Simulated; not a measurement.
**CaBe6: a trial structure relaxed**

Aim: relax a trial structure of CaBe6 and see where it ends.

Method: DFT PBE, scalar-relativistic, plane waves, PAW.

## (1) The system as given

It takes space group Pm-3m (No. 221, cubic). Conventional cell: a = 4.014 Å, b = 4.014 Å, c = 4.014 Å, α = 90.00°, β = 90.00°, γ = 90.00°. Around Ca (site symmetry m-3m) lie 24 Be at 2.95 Å. Be (site symmetry 4mm) is surrounded by 5 Be at 1.64 to 1.68 Å.

As a file:

```cif
data_structure
_symmetry_space_group_name_H-M 'P 1'
_symmetry_Int_Tables_number 1
_cell_length_a 4.0139
_cell_length_b 4.0139
_cell_length_c 4.0139
_cell_angle_alpha 90.000
_cell_angle_beta 90.000
_cell_angle_gamma 90.000
_cell_volume 64.67
loop_
_atom_site_label
_atom_site_type_symbol
_atom_site_fract_x
_atom_site_fract_y
_atom_site_fract_z
_atom_site_occupancy
Ca1 Ca 0.00000 0.00000 0.00000 1
Be1 Be 0.20430 0.50000 0.50000 1
Be2 Be 0.50000 0.20430 0.50000 1
Be3 Be 0.79570 0.50000 0.50000 1
Be4 Be 0.50000 0.79570 0.50000 1
Be5 Be 0.50000 0.50000 0.20430 1
Be6 Be 0.50000 0.50000 0.79570 1
```

Recipe of the guess: species swapped into a database cell of EuB6 (Pm-3m, No. 221), with Ca on the Eu sites and Be on the B sites. Lengths come from tabulated atomic sizes and are only a guess.

## (2) A first look at the guess

Contents of input.yaml:

```yaml
crystal:
  lattice:
    - [4.01387186, 0.0, 0.0]
    - [0.0, 4.01387186, 0.0]
    - [0.0, 0.0, 4.01387186]
  atoms:
    - { symbol: Ca, position: [0.0, 0.0, 0.0] }
    - { symbol: Be, position: [0.2043, 0.5, 0.5] }
    - { symbol: Be, position: [0.5, 0.2043, 0.5] }
    - { symbol: Be, position: [0.7957, 0.5, 0.5] }
    - { symbol: Be, position: [0.5, 0.7957, 0.5] }
    - { symbol: Be, position: [0.5, 0.5, 0.2043] }
    - { symbol: Be, position: [0.5, 0.5, 0.7957] }
basis:
  ecutwfc: 420
kpoints:
  mp_grid: { grid: [4, 4, 4] }
hamiltonian:
  xc: pbe
scf:
  occupations: { method: gaussian, width: 0.1 }
  lower_state_search: "off"
output:
  forces: true
  stress: true
  eigenvalues: true
```

Launch:

```bash
$ dft run input.yaml --threads 1 --pin off --max-ram 2048MiB --backend cpu --events-out ev --progress --plain --runs-dir out
```

Output, shortened:

```text
[...]
SCF converged after 6 iterations
Free energy (F): -2359.921099 eV
[...]
E sigma→0 (E₀):  -2359.908429 eV
Entropy (-TS):   -0.025341 eV (-3.620 meV/atom)
Fermi energy:    8.223581 eV
[...]
--- Forces (eV/Å), atoms counted from 1 ---
  atom   1  Ca     0.00000000     0.00000000     0.00000000
  atom   2  Be    -4.61618238    -0.00000000     0.00000000
  atom   3  Be     0.00000000    -4.61618238     0.00000000
  atom   4  Be     4.61618238     0.00000000     0.00000000
  atom   5  Be    -0.00000000     4.61618238     0.00000000
  atom   6  Be     0.00000000     0.00000000    -4.61618238
  atom   7  Be     0.00000000     0.00000000     4.61618238
[...]
--- Stress (GPa, compression-positive) ---
       72.738366       0.000000      -0.000000
        0.000000      72.738366       0.000000
        0.000000       0.000000      72.738366
  P = ⅓ Tr σ = 72.7384 GPa (727.384 kbar)
--- Band table (eV; the first three rows and the last of 10) ---
  k-point 0: bands = ["-30.9221", "-12.0047", "-12.0047", "-12.0047", "-1.6593", "2.9363", "4.9236", "4.9236", "4.9236", "6.5828", "6.5828", "10.1757", "10.1757", "10.1757", "13.3313", "13.3313", "13.3313"]
[...]
```

Run time: 1.4 s. Hardware: 1 thread of Arm Neoverse V2, shared host; peak memory 0.27 GiB.

Read-out: pressure 72.7 GPa, largest force 4.62 eV/Å, gap on this mesh none (metal). A cheap, loose relaxation comes first.

## (3) A loose first relaxation

input.yaml, as its differences from that of step 2:

```diff
@@ -26 +26,6 @@
   eigenvalues: true
+relax:
+  adjacent_minimum: "off"
+  f_tol: 0.04
+  max_steps: 70
+  cell: { stress_tol: 0.4 }
```

Launch:

```bash
$ dft run input.yaml --threads 1 --pin off --max-ram 2048MiB --backend cpu --events-out ev --progress --plain --runs-dir out
```

Output:

```text
Warning: RAYON_NUM_THREADS=1 ignored (pool sized by the plan → 1); use --threads N
Engine: dft, aarch64-unknown-linux-gnu
Pseudopotentials: kind: paw
Pseudopotential: Ca, paw, valence charge 10, recommended cutoff 420 eV (normal), Ca.paw
Pseudopotential: Be, paw, valence charge 2, recommended cutoff 420 eV (normal), Be.paw
Functional definition: PBE
  parameter kappa = 0.804
  parameter beta = 0.06672455060314922
  exchange = pbe_x(kappa = kappa, mu = beta*pi^2/3)
  correlation = pbe_c(beta = beta)
Crystal: 7 atoms, lattice volume = 64.668 Å³
Basis set: ecut = 420 eV, 1237 PW (Γ), exchange–correlation on 54×54×54 points (8 copies of the dense FFT grid, shifted against one another)
Bands: 18, of which v1, the nominal top of the filled ones, is band 11 counted from 1 (10 counted from 0)
Symmetry: 48 space group operations
Space group: Pm-3m (ITA 221), of the structure as read, at distance tolerance 4.0e-5 Å
k-points: 10 of 64
Non-local potential: Ca, projectors of the file, l = 0: 3, l = 1: 2, l = 2: 2
Non-local potential: Be, projectors of the file, l = 0: 2, l = 1: 2, l = 2: 1
PAW form: soft (Blöchl's): semilocal exchange-correlation on the pseudo side does not see the compensation charge
PAW one-centre angular grid: Ca, 110 points (default); XC on 64 Gauss nodes
PAW one-centre angular grid: Be, 110 points (default); XC on 64 Gauss nodes
Initial density: superposition of atomic densities (neutral atoms: chi_scale 0, normalization atom), corrected by the library's trained network
Initial wavefunctions: pseudopotential atomic-orbital guess
Functional: x = pbe(κ = 0.804, μ = 0.2195149727645171), c = pbe(β = 0.06672455060314922)
SCF iter   1: F=—  HF=-2359.942125 eV  |F-HF|=—  |Δ(HF+E_count)|=         —  Δρ=1.29e-2  dr2=1.07e-1  ethr=1.77e-3  ⟨swp⟩=7.1  Hψ=1166  notcnv=0
preconditioner: auto → Kerker (q_TF=auto, 2.280 Å⁻¹)  [metal: Δε(μ)=0.039 eV  Ē_g=12.505 eV  σ=0.100 eV  W_gap=0.22  n_scr=18 (ndim 8)  ℏωp=20.7 eV  f_vac=0.000  D(μ)=4.92/eV (n_scr^D=56)]
SCF iter   2: F=—  HF=-2359.929204 eV  |F-HF|=—  |Δ(HF+E_count)|=   1.29e-2  Δρ=7.17e-3  dr2=3.35e-2  ethr=4.86e-4  ⟨swp⟩=1.0  Hψ=260  notcnv=0  defer=1
preconditioner: auto → Resta (q_TF=auto, 2.280 Å⁻¹)  ε∞=3.7  [insulator: Δε(μ)=0.382 eV  Ē_g=12.579 eV  σ=0.100 eV  W_gap=0.56  n_scr=18 (ndim 8)  ℏωp=20.7 eV  f_vac=0.000  D(μ)=5.10/eV (n_scr^D=56)  ε∞_Penn≈3.7]
SCF iter   3: F=—  HF=-2359.922134 eV  |F-HF|=—  |Δ(HF+E_count)|=   7.07e-3  Δρ=2.78e-4  dr2=7.38e-5  ethr=1.52e-4  ⟨swp⟩=2.0  Hψ=218  notcnv=0  defer=1
SCF iter   4: F=—  HF=-2359.921101 eV  |F-HF|=—  |Δ(HF+E_count)|=   1.03e-3  Δρ=8.26e-5  dr2=6.10e-6  ethr=3.35e-7  ⟨swp⟩=2.5  Hψ=248  notcnv=0  defer=1
SCF iter   5: F=—  HF=-2359.921099 eV  |F-HF|=—  |Δ(HF+E_count)|=   1.93e-6  Δρ=2.49e-5  dr2=2.84e-7  ethr=2.77e-8  ⟨swp⟩=2.2  Hψ=233  notcnv=0  defer=1
SCF iter   6: F=-2359.921099 eV  HF=-2359.921099 eV  |F-HF|=3.22e-9  |Δ(HF+E_count)|=   2.75e-8  Δρ=2.55e-6  dr2=6.57e-9  ethr=4.55e-10  ⟨swp⟩=8.2  Hψ=840  notcnv=0
SCF 1 converged in 6 iterations: F = -2359.921099 eV  dr2 = 6.57e-9
relax step   1: F+E_penalty+E_count = -2359.92109940 eV  Δ(F+E_penalty+E_count) = +0.000e0 eV  max|allowed force component| = 4.616e0 eV/Å  Δτ_max = 0.0000 Å  P = +72.738 GPa  Ω = 64.668 Å³  (6 SCF iters, dr2 threshold 1.00e-7 eV, accepted)
Crystal: 7 atoms, lattice volume = 74.616 Å³
Basis set: ecut = 420 eV, 1419 PW (Γ), exchange–correlation on 54×54×54 points (8 copies of the dense FFT grid, shifted against one another)
Initial density: handed on by an earlier stage of this run
Initial wavefunctions: those handed on with the density
SCF iter   1: F=—  HF=-2363.803977 eV  |F-HF|=—  |Δ(HF+E_count)|=         —  Δρ=1.92e-2  dr2=7.89e-1  ethr=3.10e-3  ⟨swp⟩=6.4  Hψ=939  notcnv=0
preconditioner: auto → Kerker (q_TF=auto, 2.226 Å⁻¹)  [metal: Δε(μ)=0.072 eV  Ē_g=6.797 eV  σ=0.100 eV  W_gap=0.37  n_scr=18 (ndim 8)  ℏωp=16.1 eV  f_vac=0.000  D(μ)=2.66/eV (n_scr^D=18)]
SCF iter   2: F=—  HF=-2363.630221 eV  |F-HF|=—  |Δ(HF+E_count)|=   1.74e-1  Δρ=1.08e-2  dr2=2.64e-1  ethr=3.10e-3  ⟨swp⟩=1.2  Hψ=264  notcnv=0  defer=2
SCF iter   3: F=—  HF=-2363.549436 eV  |F-HF|=—  |Δ(HF+E_count)|=   8.08e-2  Δρ=1.61e-3  dr2=2.92e-3  ethr=1.20e-3  ⟨swp⟩=2.1  Hψ=273  notcnv=0  defer=17
SCF iter   4: F=—  HF=-2363.549289 eV  |F-HF|=—  |Δ(HF+E_count)|=   1.46e-4  Δρ=3.69e-4  dr2=2.19e-4  ethr=1.33e-5  ⟨swp⟩=1.4  Hψ=259  notcnv=0  defer=21
SCF iter   5: F=—  HF=-2363.548073 eV  |F-HF|=—  |Δ(HF+E_count)|=   1.22e-3  Δρ=7.14e-5  dr2=3.26e-6  ethr=9.97e-7  ⟨swp⟩=2.0  Hψ=224  notcnv=0  defer=21
SCF iter   6: F=-2363.548076 eV  HF=-2363.548076 eV  |F-HF|=4.57e-8  |Δ(HF+E_count)|=   2.15e-6  Δρ=1.28e-5  dr2=1.07e-7  ethr=3.18e-9  ⟨swp⟩=8.9  Hψ=1016  notcnv=0
SCF 2 converged in 6 iterations: F = -2363.548076 eV  dr2 = 1.07e-7
relax step   2: F+E_penalty+E_count = -2363.54807561 eV  Δ(F+E_penalty+E_count) = -3.627e0 eV  max|allowed force component| = 3.011e0 eV/Å  Δτ_max = 0.0043 Å  P = +43.231 GPa  Ω = 74.616 Å³  energy of the carried Pulay correction = -1.907e-3 eV  (6 SCF iters, dr2 threshold 7.00e-7 eV, accepted)
Crystal: 7 atoms, lattice volume = 85.553 Å³
Basis set: ecut = 420 eV, 1743 PW (Γ), exchange–correlation on 54×54×54 points (8 copies of the dense FFT grid, shifted against one another)
SCF iter   1: F=—  HF=-2366.285917 eV  |F-HF|=—  |Δ(HF+E_count)|=         —  Δρ=1.89e-2  dr2=9.30e-1  ethr=3.10e-3  ⟨swp⟩=6.2  Hψ=939  notcnv=0
preconditioner: auto → Resta (q_TF=auto, 2.176 Å⁻¹)  ε∞=6.8  [insulator: Δε(μ)=0.389 eV  Ē_g=6.240 eV  σ=0.100 eV  W_gap=0.54  n_scr=18 (ndim 8)  ℏωp=15.0 eV  f_vac=0.000  D(μ)=3.12/eV (n_scr^D=26)  ε∞_Penn≈6.8]
SCF iter   2: F=—  HF=-2366.042360 eV  |F-HF|=—  |Δ(HF+E_count)|=   2.44e-1  Δρ=8.74e-3  dr2=2.02e-1  ethr=3.10e-3  ⟨swp⟩=1.8  Hψ=286  notcnv=0  defer=8
SCF iter   3: F=—  HF=-2365.978545 eV  |F-HF|=—  |Δ(HF+E_count)|=   6.38e-2  Δρ=1.09e-3  dr2=1.26e-3  ethr=9.20e-4  ⟨swp⟩=2.0  Hψ=275  notcnv=0  defer=18
SCF iter   4: F=—  HF=-2365.978708 eV  |F-HF|=—  |Δ(HF+E_count)|=   1.63e-4  Δρ=3.01e-4  dr2=1.32e-4  ethr=5.73e-6  ⟨swp⟩=1.5  Hψ=270  notcnv=0  defer=20
SCF iter   5: F=—  HF=-2365.978247 eV  |F-HF|=—  |Δ(HF+E_count)|=   4.61e-4  Δρ=6.16e-5  dr2=3.44e-6  ethr=5.99e-7  ⟨swp⟩=2.1  Hψ=227  notcnv=0  defer=20
SCF iter   6: F=-2365.978250 eV  HF=-2365.978250 eV  |F-HF|=2.71e-8  |Δ(HF+E_count)|=   3.04e-6  Δρ=1.16e-5  dr2=1.71e-7  ethr=3.18e-9  ⟨swp⟩=8.8  Hψ=939  notcnv=0
SCF 3 converged in 6 iterations: F = -2365.978250 eV  dr2 = 1.71e-7
relax step   3: F+E_penalty+E_count = -2365.97825008 eV  Δ(F+E_penalty+E_count) = -2.430e0 eV  max|allowed force component| = 6.840e-1 eV/Å  Δτ_max = 0.0223 Å  P = +22.550 GPa  Ω = 85.553 Å³  energy of the carried Pulay correction = -3.715e-3 eV  (6 SCF iters, dr2 threshold 7.00e-7 eV, accepted)
[... 11 lines left out ...]
relax step   4: F+E_penalty+E_count = -2367.16666464 eV  Δ(F+E_penalty+E_count) = -1.188e0 eV  max|allowed force component| = 2.412e-1 eV/Å  Δτ_max = 0.0011 Å  P = +9.849 GPa  Ω = 97.690 Å³  energy of the carried Pulay correction = -5.443e-3 eV  (6 SCF iters, dr2 threshold 7.00e-7 eV, accepted)
[... 11 lines left out ...]
relax step   5: F+E_penalty+E_count = -2367.58965100 eV  Δ(F+E_penalty+E_count) = -4.230e-1 eV  max|allowed force component| = 4.931e-2 eV/Å  Δτ_max = 0.0011 Å  P = +1.982 GPa  Ω = 109.802 Å³  energy of the carried Pulay correction = -6.935e-3 eV  (6 SCF iters, dr2 threshold 7.00e-7 eV, accepted)
[... 10 lines left out ...]
relax step   6: F+E_penalty+E_count = -2367.61353328 eV  Δ(F+E_penalty+E_count) = -2.388e-2 eV  max|allowed force component| = 8.954e-3 eV/Å  Δτ_max = 0.0003 Å  P = +0.260 GPa  Ω = 113.340 Å³  energy of the carried Pulay correction = -7.334e-3 eV  (5 SCF iters, dr2 threshold 7.00e-7 eV, accepted)
[... 10 lines left out ...]
relax step   7: F+E_penalty+E_count = -2367.69964612 eV  Δ(F+E_penalty+E_count) = -8.611e-2 eV  max|allowed force component| = 3.704e-4 eV/Å  Δτ_max = 0.0000 Å  P = +1.004 GPa  Ω = 113.340 Å³  stress off target by 1.00e0 GPa  SCF on the basis re-selected at this cell (its energy is not comparable with the rows above)  (5 SCF iters)
[... 11 lines left out ...]
relax step   8: F+E_penalty+E_count = -2367.70709047 eV  Δ(F+E_penalty+E_count) = -7.444e-3 eV  max|allowed force component| = 8.457e-3 eV/Å  Δτ_max = 0.0011 Å  P = +0.090 GPa  Ω = 115.635 Å³  energy of the carried Pulay correction = -2.577e-4 eV  (5 SCF iters, dr2 threshold 7.00e-7 eV, accepted)
iter 1 solved again at ethr=1.65e-6 eV; its pass at ethr=3.10e-3 eV (dr2=3.64e-4 eV) is discarded
SCF iter   1: F=—  HF=-2367.707680 eV  |F-HF|=—  |Δ(HF+E_count)|=         —  Δρ=1.38e-5  dr2=5.30e-8  ethr=1.65e-6  ⟨swp⟩=2.5  Hψ=1505  notcnv=0
eigensolver tolerance schedule: the retry pair's looser diagonalisation over-reported the residual by 6864.63 of it (diagonalisation noise at an unbounded share of the residual, at the tolerance the schedule requests for it); recorded, not acted on — ethr = c·dr2/N_el stays at c = 1.0e-1
preconditioner: auto → Resta (q_TF=auto, 2.069 Å⁻¹)  ε∞=6.8  [insulator: Δε(μ)=0.097 eV  Ē_g=5.368 eV  σ=0.100 eV  W_gap=0.50  n_scr=18 (ndim 8)  ℏωp=12.9 eV  f_vac=0.000  D(μ)=3.60/eV (n_scr^D=26)  ε∞_Penn≈6.8]
SCF iter   2: F=—  HF=-2367.707315 eV  |F-HF|=—  |Δ(HF+E_count)|=   3.65e-4  Δρ=7.17e-6  dr2=1.66e-8  ethr=2.41e-10  ⟨swp⟩=3.1  Hψ=370  notcnv=0
SCF iter   3: F=-2367.707315 eV  HF=-2367.707315 eV  |F-HF|=3.17e-9  |Δ(HF+E_count)|=   8.03e-8  Δρ=1.47e-6  dr2=2.38e-9  ethr=2.04e-11  ⟨swp⟩=3.9  Hψ=755  notcnv=0
SCF 9 converged in 3 iterations: F = -2367.707315 eV  dr2 = 2.38e-9
relax step   9: F+E_penalty+E_count = -2367.70731527 eV  Δ(F+E_penalty+E_count) = -2.248e-4 eV  max|allowed force component| = 8.513e-3 eV/Å  Δτ_max = 0.0000 Å  P = +0.090 GPa  Ω = 115.635 Å³  stress off target by 9.05e-2 GPa  SCF on the basis re-selected at this cell (its energy is not comparable with the rows above)  (3 SCF iters)
basis re-selected at this cell: Δ(F+E_penalty+E_count) = -2.248e-4 eV, ΔP = +0.000 GPa vs the last step (what re-selecting the basis moved, of the pressure what is left beyond the Pulay correction that the steps carried, after the strain that the cell walked since its last selection, with what the two solves' SCF thresholds leave and, on support functions, any second-order correction that the steps lacked; it is no measure of the basis error at this ecutwfc). This SCF's stress stands 9.05e-2 GPa from its target on what of the cell is left free (relax.cell.stress_tol is 4.00e-1 GPa) and its largest allowed force component is 8.51e-3 eV/Å (relax.f_tol is 4.00e-2 eV/Å): within both
SCF converged after 3 iterations
Free energy (F): -2367.707315 eV
Harris-Foulkes:  -2367.707315 eV  (|F-HF|=3.17e-9)
Internal energy: -2367.689294 eV  (E = F + TS)
E sigma→0 (E₀):  -2367.698305 eV
Entropy (-TS):   -0.018021 eV (-2.574 meV/atom)
Fermi energy:    3.646231 eV
--- Per-component energies (eV) ---
  E_band       = -179.581938
  E_kinetic    = 385.471866
  E_local      = -927.168627  (includes V_loc(G=0)·N_el)
  E_nonlocal   = 95.511923
  E_hartree    = 312.088733
  E_xc         = -246.849601
  E_vxc        = -283.987446  (∫ρ·V_xc dr)
  E_paw        = -1216.303857  (= ΣΔE_a)
  E_vpaw       = -73.586866  (= ΣTr[D̂ρ^β])
  E_aug_tail   = -0.000009  (compensation charges beyond the density's cutoff)
  E_ewald      = -770.439720
  E_smearing   = -0.018021  (= −TS)
  E_closure    = 0.000000  (closes the sum)
  Σ components = -2367.707315   (vs F -2367.707315, Δ=0.00e0)
--- Forces (eV/Å), atoms counted from 1 ---
  atom   1  Ca     0.00000000     0.00000000     0.00000000
  atom   2  Be    -0.00851296     0.00000000    -0.00000000
  atom   3  Be    -0.00000000    -0.00851296    -0.00000000
  atom   4  Be     0.00851296    -0.00000000     0.00000000
  atom   5  Be     0.00000000     0.00851296     0.00000000
  atom   6  Be    -0.00000000     0.00000000    -0.00851296
  atom   7  Be     0.00000000    -0.00000000     0.00851296
  max |Σ_I F_I| component: 5.72e-17 eV/Å
--- Stress (GPa, compression-positive) ---
        0.090455       0.000000      -0.000000
        0.000000       0.090455      -0.000000
       -0.000000      -0.000000       0.090455
  P = ⅓ Tr σ = 0.0905 GPa (0.905 kbar)
--- Band table (eV; the first three rows and the last of 10) ---
  k-point 0: bands = ["-37.8591", "-18.8083", "-18.8083", "-18.8083", "-4.2023", "0.3973", "1.1043", "1.1043", "1.1043", "2.0150", "2.0150", "5.4175", "5.4175", "5.4175", "7.1397", "7.1397", "7.4690", "7.4690"]
  k-point 1: bands = ["-37.8590", "-18.8113", "-18.8080", "-18.8080", "-4.0370", "-0.5714", "1.0223", "1.2915", "1.2915", "2.2068", "3.4662", "4.4178", "4.4178", "5.6371", "5.6394", "7.3455", "7.5586", "7.5586"]
  k-point 2: bands = ["-37.8589", "-18.8143", "-18.8077", "-18.8077", "-3.8274", "-1.2559", "1.0968", "1.5466", "1.5466", "2.4635", "3.6842", "3.6842", "4.5494", "4.8450", "5.9780", "7.0949", "7.2676", "7.2676"]
  k-point 9: bands = ["-37.8586", "-18.8130", "-18.8130", "-18.8130", "-3.3539", "-0.1410", "-0.1410", "-0.1410", "1.8968", "1.8968", "1.8968", "5.2396", "5.2396", "5.2396", "6.1941", "7.6796", "7.6796", "7.9258"]
--- Relaxed structure (7 steps of the walk, 7 accepted, 2 SCFs on fresh bases) ---
  F+E_penalty+E_count = -2367.70731527 eV   max|allowed force component| = 8.513e-3 eV/Å   (the final SCF, on the basis selected at the relaxed cell)
  cell:  # Å, volume = 115.6351 Å³
    - [4.871879415280558, 2.632104257329223e-33, -1.5407439555097887e-33]
    - [8.34569642567802e-34, 4.871879415280558, 5.135813185032629e-34]
    - [-2.8246972517679455e-33, 5.135813185032629e-34, 4.871879415280557]
  atoms:
    - { symbol: Ca, position: [-5.691683599116186e-19, -8.2577646793957e-19, -5.132162160559001e-19] }
    - { symbol: Be, position: [0.19803683371278458, 0.5, 0.5] }
    - { symbol: Be, position: [0.5, 0.19803683371278458, 0.5] }
    - { symbol: Be, position: [0.8019631662872153, 0.5, 0.5] }
    - { symbol: Be, position: [0.5, 0.8019631662872153, 0.5] }
    - { symbol: Be, position: [0.5, 0.5, 0.19803683371278458] }
    - { symbol: Be, position: [0.5, 0.5, 0.8019631662872152] }
```

It took 9.4 s on 1 thread of Arm Neoverse V2, shared host; peak memory 0.34 GiB.

The steps of the relaxation:

```csv
step,energy from step 1 (eV/cell),largest force component (eV/Å),pressure (GPa),volume (Å³)
1,0.0000,4.6162,72.74,64.67
2,-3.6270,3.0108,43.23,74.62
3,-6.0572,0.6840,22.55,85.55
4,-7.2456,0.2412,9.85,97.69
5,-7.6686,0.0493,1.98,109.80
6,-7.6924,0.0090,0.26,113.34
7,-7.7785,0.0004,1.00,113.34
8,-7.7860,0.0085,0.09,115.64
9,-7.7862,0.0085,0.09,115.64
```

Step 1 is the start. Steps 7, 9 each repeat the geometry before them on a plane-wave basis chosen anew, so the energy can jump there without any move.

|  | before | after | change |
| --- | --- | --- | --- |
| a (Å) | 4.014 | 4.872 | +21.4 % |
| b (Å) | 4.014 | 4.872 | +21.4 % |
| c (Å) | 4.014 | 4.872 | +21.4 % |
| volume (Å³/atom) | 9.24 | 16.52 | +78.8 % |
| shortest distance (Å) | 1.640 | 1.930 | +17.7 % |
| space group (0.01 Å) | Pm-3m | Pm-3m | same |

The run keeps the 48 symmetry operations of the start, so it could not have lowered the symmetry.

(Continued in part 2 of 2.)
